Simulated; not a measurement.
# MgH₁₂O₆ (+2): geometry at several levels, part 2 of 2

The task, for MgH₁₂O₆ (+2): geometry at several levels. Charge +2.

Gaussian bases.

**4. Relaxation, HF/6-31G***

Contents of input.yaml:

```yaml
crystal:
  periodic: [false, false, false]
  atoms:
    - { symbol: O, position_ang: [-1.11205291, -1.6013071, -0.78191734] }
    - { symbol: O, position_ang: [0.59923851, 0.53361425, -1.9419408] }
    - { symbol: O, position_ang: [1.11176757, 1.60260237, 0.78148994] }
    - { symbol: O, position_ang: [1.67941394, -1.24986083, 0.1728763] }
    - { symbol: O, position_ang: [-1.67887597, 1.25124824, -0.17344462] }
    - { symbol: O, position_ang: [-0.59839786, -0.53314676, 1.94154469] }
    - { symbol: Mg, position_ang: [0.00012415, 0.00054761, -0.00018784] }
    - { symbol: H, position_ang: [-1.64930079, -2.24454322, -0.27835911] }
    - { symbol: H, position_ang: [-1.20034924, -1.85374198, -1.72235206] }
    - { symbol: H, position_ang: [0.14792524, 1.15377719, -2.54823223] }
    - { symbol: H, position_ang: [1.38661674, 0.21060841, -2.42321724] }
    - { symbol: H, position_ang: [1.63699126, 2.25479283, 0.27683264] }
    - { symbol: H, position_ang: [1.21192222, 1.84598713, 1.72308095] }
    - { symbol: H, position_ang: [1.73334389, -2.19770991, -0.0609059] }
    - { symbol: H, position_ang: [2.5659851, -1.00232421, 0.50253324] }
    - { symbol: H, position_ang: [-2.55906408, 1.01012022, -0.52424007] }
    - { symbol: H, position_ang: [-1.73869751, 2.19316123, 0.08173519] }
    - { symbol: H, position_ang: [-0.14114275, -1.14583372, 2.55102186] }
    - { symbol: H, position_ang: [-1.39119751, -0.21874174, 2.41964239] }
total_charge: 2
basis:
  gaussian: { orbitals: "6-31G*" }
hamiltonian:
  xc: hf
relax:
  f_tol: 0.004
  max_steps: 150
```

Command:

```console
$ dft run input.yaml --threads 4 --pin off --max-ram 10240MiB --backend cpu --events-out ev --progress --plain --runs-dir out
```

Output, cut to the lines that bear on the results:

```text
Warning: RAYON_NUM_THREADS=4 ignored (pool sized by the plan → 4); use --threads N
[...]
Functional definition: HF
[...]
1369 factors; integrals over basis functions are off by at most 3.4e-4 eV
[...]
mean field -17834.80202655 eV, -655.4168856127 hartree, gradient 2.4e-5 eV, S^2 0.000000; 0 other end points of the search recorded, 0 dependent functions left out
[...]
reference -17834.80202655 eV, -655.4168856127 hartree; 35, 35 occupied and 98, 98 virtual orbitals, 1369 factors
relax step   1: F+E_penalty+E_count = -17834.80202655 eV  Δ(F+E_penalty+E_count) = +0.000e0 eV  max|allowed force component| = 1.492e0 eV/Å  Δτ_max = 0.0000 Å  (32 SCF iters, accepted)
[...]
relax step   3: F+E_penalty+E_count = -17834.99012646 eV  Δ(F+E_penalty+E_count) = -8.389e-3 eV  max|allowed force component| = 3.775e-2 eV/Å  Δτ_max = 0.0133 Å  (28 SCF iters, accepted)
[...]
Atom 9 at     0.149207     1.136952    -2.533475 Å, force     0.000243    -0.000780    -0.000435 eV/Å
Atom 10 at     1.372363     0.220550    -2.408284 Å, force    -0.000112     0.001034     0.000027 eV/Å
Atom 11 at     1.631294     2.233888     0.285516 Å, force     0.000758    -0.000554     0.000815 eV/Å
Atom 12 at     1.199787     1.841350     1.703714 Å, force    -0.000415     0.000811    -0.000474 eV/Å
Atom 13 at     1.729384    -2.175822    -0.063813 Å, force     0.000657     0.000384     0.000067 eV/Å
Atom 14 at     2.542344    -1.006246     0.504314 Å, force    -0.000142    -0.000583    -0.000366 eV/Å
Atom 15 at    -2.540783     1.008496    -0.508253 Å, force     0.000223     0.000544     0.000751 eV/Å
Atom 16 at    -1.729848     2.175958     0.067080 Å, force    -0.000588    -0.000295    -0.000421 eV/Å
Atom 17 at    -0.147398    -1.134332     2.533788 Å, force    -0.000635     0.000257     0.000186 eV/Å
Atom 18 at    -1.373338    -0.221894     2.406891 Å, force     0.000592    -0.000271     0.000319 eV/Å
Dipole moment:    -0.000054    -0.000066    -0.000013 e Å
```

Run time: 9.7 s. Hardware: 4 threads of Intel Xeon Platinum 8488C (Sapphire Rapids), shared host; peak memory 0.34 GiB.

The steps of the relaxation:

```csv
step,E - E(step 1) (eV),largest force component (eV/Å)
1,0.0000,1.4924
2,-0.1797,0.3762
3,-0.1881,0.0378
4,-0.1888,0.0010
```

Step 1 is the start.

Before: Bond lengths (14 of 18 bonds, heavy atoms first): O1–Mg7 2.101 Å, O2–Mg7 2.101 Å, O3–Mg7 2.101 Å, O4–Mg7 2.101 Å, O5–Mg7 2.101 Å, O6–Mg7 2.101 Å, O1–H8 0.978 Å, O1–H9 0.978 Å, O2–H10 0.978 Å, O2–H11 0.978 Å, O3–H12 0.978 Å, O3–H13 0.978 Å, O4–H14 0.978 Å, O4–H15 0.978 Å. Angles (14 of 33 angles, heavy atoms first): O1–Mg7–O2 90.0°, O1–Mg7–O3 180.0°, O1–Mg7–O4 90.0°, O1–Mg7–O5 90.0°, O1–Mg7–O6 90.0°, O2–Mg7–O3 90.0°, O2–Mg7–O4 90.0°, O2–Mg7–O5 90.0°, O2–Mg7–O6 180.0°, O3–Mg7–O4 90.0°, O3–Mg7–O5 90.0°, O3–Mg7–O6 90.0°, O4–Mg7–O5 180.0°, O4–Mg7–O6 90.0°.

After: Bond lengths (14 of 18 bonds, heavy atoms first): O1–Mg7 2.105 Å, O2–Mg7 2.105 Å, O3–Mg7 2.105 Å, O4–Mg7 2.105 Å, O5–Mg7 2.105 Å, O6–Mg7 2.105 Å, O1–H8 0.954 Å, O1–H9 0.954 Å, O2–H10 0.954 Å, O2–H11 0.954 Å, O3–H12 0.954 Å, O3–H13 0.954 Å, O4–H14 0.954 Å, O4–H15 0.954 Å. Angles (14 of 33 angles, heavy atoms first): O1–Mg7–O2 90.0°, O1–Mg7–O3 180.0°, O1–Mg7–O4 90.0°, O1–Mg7–O5 90.0°, O1–Mg7–O6 90.0°, O2–Mg7–O3 90.0°, O2–Mg7–O4 90.0°, O2–Mg7–O5 90.0°, O2–Mg7–O6 180.0°, O3–Mg7–O4 90.0°, O3–Mg7–O5 90.0°, O3–Mg7–O6 90.0°, O4–Mg7–O5 180.0°, O4–Mg7–O6 90.0°.

**5. Relaxation, LDA/def2-SVP**

input.yaml, as its differences from that of step 4:

```diff
@@ -24,5 +24,5 @@
 basis:
-  gaussian: { orbitals: "6-31G*" }
+  gaussian: { orbitals: def2-SVP }
 hamiltonian:
-  xc: hf
+  xc: lda
 relax:
```

Command:

```console
$ dft run input.yaml --threads 4 --pin off --max-ram 10240MiB --backend cpu --events-out ev --progress --plain --runs-dir out
```

Output, cut to the lines that bear on the results:

```text
Warning: RAYON_NUM_THREADS=4 ignored (pool sized by the plan → 4); use --threads N
[...]
Functional definition: SPW92
[...]
1733 factors; their error is unknown
[...]
mean field -17785.96855270 eV, -653.6222885492 hartree, gradient 4.9e-6 eV, S^2 0.000000; 0 other end points of the search recorded, 0 dependent functions left out
[...]
reference -17785.96860612 eV, -653.6222905123 hartree; 35, 35 occupied and 127, 127 virtual orbitals, 1733 factors
relax step   1: F+E_penalty+E_count = -17785.96855270 eV  Δ(F+E_penalty+E_count) = +0.000e0 eV  max|allowed force component| = 3.845e-1 eV/Å  Δτ_max = 0.0000 Å  (25 SCF iters, accepted)
[...]
relax step   5: F+E_penalty+E_count = -17786.04421455 eV  Δ(F+E_penalty+E_count) = -1.409e-4 eV  max|allowed force component| = 5.622e-3 eV/Å  Δτ_max = 0.0045 Å  (22 SCF iters, accepted)
[...]
Atom 9 at     0.118571     1.136628    -2.495399 Å, force     0.000093     0.000155     0.000109 eV/Å
Atom 10 at     1.378311     0.198760    -2.364715 Å, force    -0.000217    -0.000181    -0.000122 eV/Å
Atom 11 at     1.616903     2.203477     0.249710 Å, force    -0.000278     0.000178     0.000055 eV/Å
Atom 12 at     1.167855     1.804341     1.706648 Å, force     0.000167    -0.000163     0.000008 eV/Å
Atom 13 at     1.683433    -2.165320    -0.077274 Å, force     0.000018     0.000018    -0.000002 eV/Å
Atom 14 at     2.518028    -0.964265     0.509701 Å, force    -0.000060    -0.000063     0.000164 eV/Å
Atom 15 at    -2.517683     0.965272    -0.509865 Å, force     0.000033     0.000001    -0.000008 eV/Å
Atom 16 at    -1.682841     2.166401     0.076603 Å, force     0.000020     0.000021    -0.000112 eV/Å
Atom 17 at    -0.118392    -1.136192     2.494682 Å, force     0.000093     0.000099     0.000046 eV/Å
Atom 18 at    -1.377474    -0.197360     2.364581 Å, force    -0.000024    -0.000083     0.000004 eV/Å
Dipole moment:     0.000033     0.000010    -0.000026 e Å
```

Run time: 6.8 s. Hardware: 4 threads of Intel Xeon Platinum 8488C (Sapphire Rapids), shared host; peak memory 0.24 GiB.

The steps of the relaxation:

```csv
step,E - E(step 1) (eV),largest force component (eV/Å)
1,0.0000,0.3845
2,-0.0575,0.1578
3,-0.0754,0.0301
4,-0.0755,0.0376
5,-0.0757,0.0056
6,-0.0757,0.0003
```

Step 1 is the start.

Before: Bond lengths (14 of 18 bonds, heavy atoms first): O1–Mg7 2.101 Å, O2–Mg7 2.101 Å, O3–Mg7 2.101 Å, O4–Mg7 2.101 Å, O5–Mg7 2.101 Å, O6–Mg7 2.101 Å, O1–H8 0.978 Å, O1–H9 0.978 Å, O2–H10 0.978 Å, O2–H11 0.978 Å, O3–H12 0.978 Å, O3–H13 0.978 Å, O4–H14 0.978 Å, O4–H15 0.978 Å. Angles (14 of 33 angles, heavy atoms first): O1–Mg7–O2 90.0°, O1–Mg7–O3 180.0°, O1–Mg7–O4 90.0°, O1–Mg7–O5 90.0°, O1–Mg7–O6 90.0°, O2–Mg7–O3 90.0°, O2–Mg7–O4 90.0°, O2–Mg7–O5 90.0°, O2–Mg7–O6 180.0°, O3–Mg7–O4 90.0°, O3–Mg7–O5 90.0°, O3–Mg7–O6 90.0°, O4–Mg7–O5 180.0°, O4–Mg7–O6 90.0°.

After: Bond lengths (14 of 18 bonds, heavy atoms first): O1–Mg7 2.046 Å, O2–Mg7 2.046 Å, O3–Mg7 2.046 Å, O4–Mg7 2.046 Å, O5–Mg7 2.046 Å, O6–Mg7 2.046 Å, O1–H8 0.980 Å, O1–H9 0.980 Å, O2–H10 0.980 Å, O2–H11 0.980 Å, O3–H12 0.980 Å, O3–H13 0.980 Å, O4–H14 0.980 Å, O4–H15 0.980 Å. Angles (14 of 33 angles, heavy atoms first): O1–Mg7–O2 90.0°, O1–Mg7–O3 180.0°, O1–Mg7–O4 90.0°, O1–Mg7–O5 90.0°, O1–Mg7–O6 90.0°, O2–Mg7–O3 90.0°, O2–Mg7–O4 90.0°, O2–Mg7–O5 90.0°, O2–Mg7–O6 180.0°, O3–Mg7–O4 90.0°, O3–Mg7–O5 90.0°, O3–Mg7–O6 90.0°, O4–Mg7–O5 180.0°, O4–Mg7–O6 90.0°.

**6. Relaxation, PBE-D4/def2-SVP**

input.yaml, as its differences from that of step 5:

```diff
@@ -26,3 +26,4 @@
 hamiltonian:
-  xc: lda
+  xc: pbe
+  dispersion: d4
 relax:
```

Command:

```console
$ dft run input.yaml --threads 4 --pin off --max-ram 10240MiB --backend cpu --events-out ev --progress --plain --runs-dir out
```

Output, cut to the lines that bear on the results:

```text
Warning: RAYON_NUM_THREADS=4 ignored (pool sized by the plan → 4); use --threads N
[...]
[... 1 set-up line as earlier in the session ...]
[...]
1733 factors; their error is unknown
[...]
mean field -17885.19123294 eV, -657.2686547926 hartree, gradient 8.3e-6 eV, S^2 0.000000; 0 other end points of the search recorded, 0 dependent functions left out
[...]
reference -17885.19128974 eV, -657.2686568798 hartree; 35, 35 occupied and 127, 127 virtual orbitals, 1733 factors
relax step   1: F+E_penalty+E_count = -17885.47131113 eV  Δ(F+E_penalty+E_count) = +0.000e0 eV  max|allowed force component| = 5.479e-3 eV/Å  Δτ_max = 0.0000 Å  (24 SCF iters, accepted)
[...]
relax step   2: F+E_penalty+E_count = -17885.47140885 eV  Δ(F+E_penalty+E_count) = -9.772e-5 eV  max|allowed force component| = 3.362e-3 eV/Å  Δτ_max = 0.0118 Å  (26 SCF iters, accepted)
[...]
Atom 9 at     0.141754     1.148499    -2.551191 Å, force     0.001227    -0.001210     0.000025 eV/Å
Atom 10 at     1.389104     0.217539    -2.422025 Å, force    -0.000674     0.001636    -0.000274 eV/Å
Atom 11 at     1.645484     2.249216     0.278747 Å, force     0.000018    -0.001175     0.002392 eV/Å
Atom 12 at     1.202277     1.852791     1.722983 Å, force     0.000372     0.000359    -0.002439 eV/Å
Atom 13 at     1.735549    -2.196241    -0.070454 Å, force     0.001153     0.000855     0.000726 eV/Å
Atom 14 at     2.562335    -1.007106     0.514008 Å, force    -0.000621    -0.000858    -0.001699 eV/Å
Atom 15 at    -2.562789     1.007809    -0.511668 Å, force     0.000838     0.001409     0.000550 eV/Å
Atom 16 at    -1.733873     2.198238     0.067316 Å, force    -0.001896    -0.002821    -0.000094 eV/Å
Atom 17 at    -0.140524    -1.147327     2.550642 Å, force    -0.000847    -0.000137     0.000205 eV/Å
Atom 18 at    -1.388999    -0.218033     2.421524 Å, force     0.000058    -0.000094     0.000735 eV/Å
Dipole moment:     0.000061    -0.000204     0.000018 e Å
```

Wall time 5.8 s (4 threads of Intel Xeon Platinum 8488C (Sapphire Rapids), shared host); peak memory 0.26 GiB.

The steps of the relaxation:

```csv
step,energy from step 1 (eV),largest force component (eV/Å)
1,0.0000,0.0055
2,-0.0001,0.0034
3,-0.0001,0.0028
```

Step 1 is the start.

Before: Bond lengths (14 of 18 bonds, heavy atoms first): O1–Mg7 2.101 Å, O2–Mg7 2.101 Å, O3–Mg7 2.101 Å, O4–Mg7 2.101 Å, O5–Mg7 2.101 Å, O6–Mg7 2.101 Å, O1–H8 0.978 Å, O1–H9 0.978 Å, O2–H10 0.978 Å, O2–H11 0.978 Å, O3–H12 0.978 Å, O3–H13 0.978 Å, O4–H14 0.978 Å, O4–H15 0.978 Å. Angles (14 of 33 angles, heavy atoms first): O1–Mg7–O2 90.0°, O1–Mg7–O3 180.0°, O1–Mg7–O4 90.0°, O1–Mg7–O5 90.0°, O1–Mg7–O6 90.0°, O2–Mg7–O3 90.0°, O2–Mg7–O4 90.0°, O2–Mg7–O5 90.0°, O2–Mg7–O6 180.0°, O3–Mg7–O4 90.0°, O3–Mg7–O5 90.0°, O3–Mg7–O6 90.0°, O4–Mg7–O5 180.0°, O4–Mg7–O6 90.0°.

After: Bond lengths (14 of 18 bonds, heavy atoms first): O1–Mg7 2.101 Å, O2–Mg7 2.101 Å, O3–Mg7 2.101 Å, O4–Mg7 2.101 Å, O5–Mg7 2.101 Å, O6–Mg7 2.101 Å, O1–H8 0.978 Å, O1–H9 0.978 Å, O2–H10 0.978 Å, O2–H11 0.978 Å, O3–H12 0.978 Å, O3–H13 0.978 Å, O4–H14 0.978 Å, O4–H15 0.978 Å. Angles (14 of 33 angles, heavy atoms first): O1–Mg7–O2 90.0°, O1–Mg7–O3 180.0°, O1–Mg7–O4 90.0°, O1–Mg7–O5 90.0°, O1–Mg7–O6 90.0°, O2–Mg7–O3 90.0°, O2–Mg7–O4 90.0°, O2–Mg7–O5 90.0°, O2–Mg7–O6 180.0°, O3–Mg7–O4 90.0°, O3–Mg7–O5 90.0°, O3–Mg7–O6 90.0°, O4–Mg7–O5 180.0°, O4–Mg7–O6 90.0°.

**7. Geometries side by side**

```tsv
level	O1–Mg7 (Å)	O2–Mg7 (Å)	O3–Mg7 (Å)	rotational constants (MHz)	CPU time
HF/STO-3G	1.9306	1.9306	1.9306	1714.3, 1714.2, 1714	9 s
HF/6-31G*	2.1053	2.1053	2.1053	1461.1, 1461, 1460.9	23 s
LDA/def2-SVP	2.0456	2.0456	2.0456	1539, 1538.8, 1538.6	24 s
PBE-D4/def2-SVP	2.1011	2.1011	2.1011	1462.3, 1462, 1461.7	21 s
```

Constants are for the commonest isotopes at the equilibrium geometry; times are CPU times of the relaxations.

**8. Summary of results**

What follows sums up all 2 parts.

```
                 quantity    value
O1–Mg7 at PBE-D4/def2-SVP  2.101 Å
O2–Mg7 at PBE-D4/def2-SVP  2.101 Å
O3–Mg7 at PBE-D4/def2-SVP  2.101 Å
```

In words: The O–Mg distance spreads over 0.175 Å, from HF/STO-3G (shortest) to HF/6-31G*.
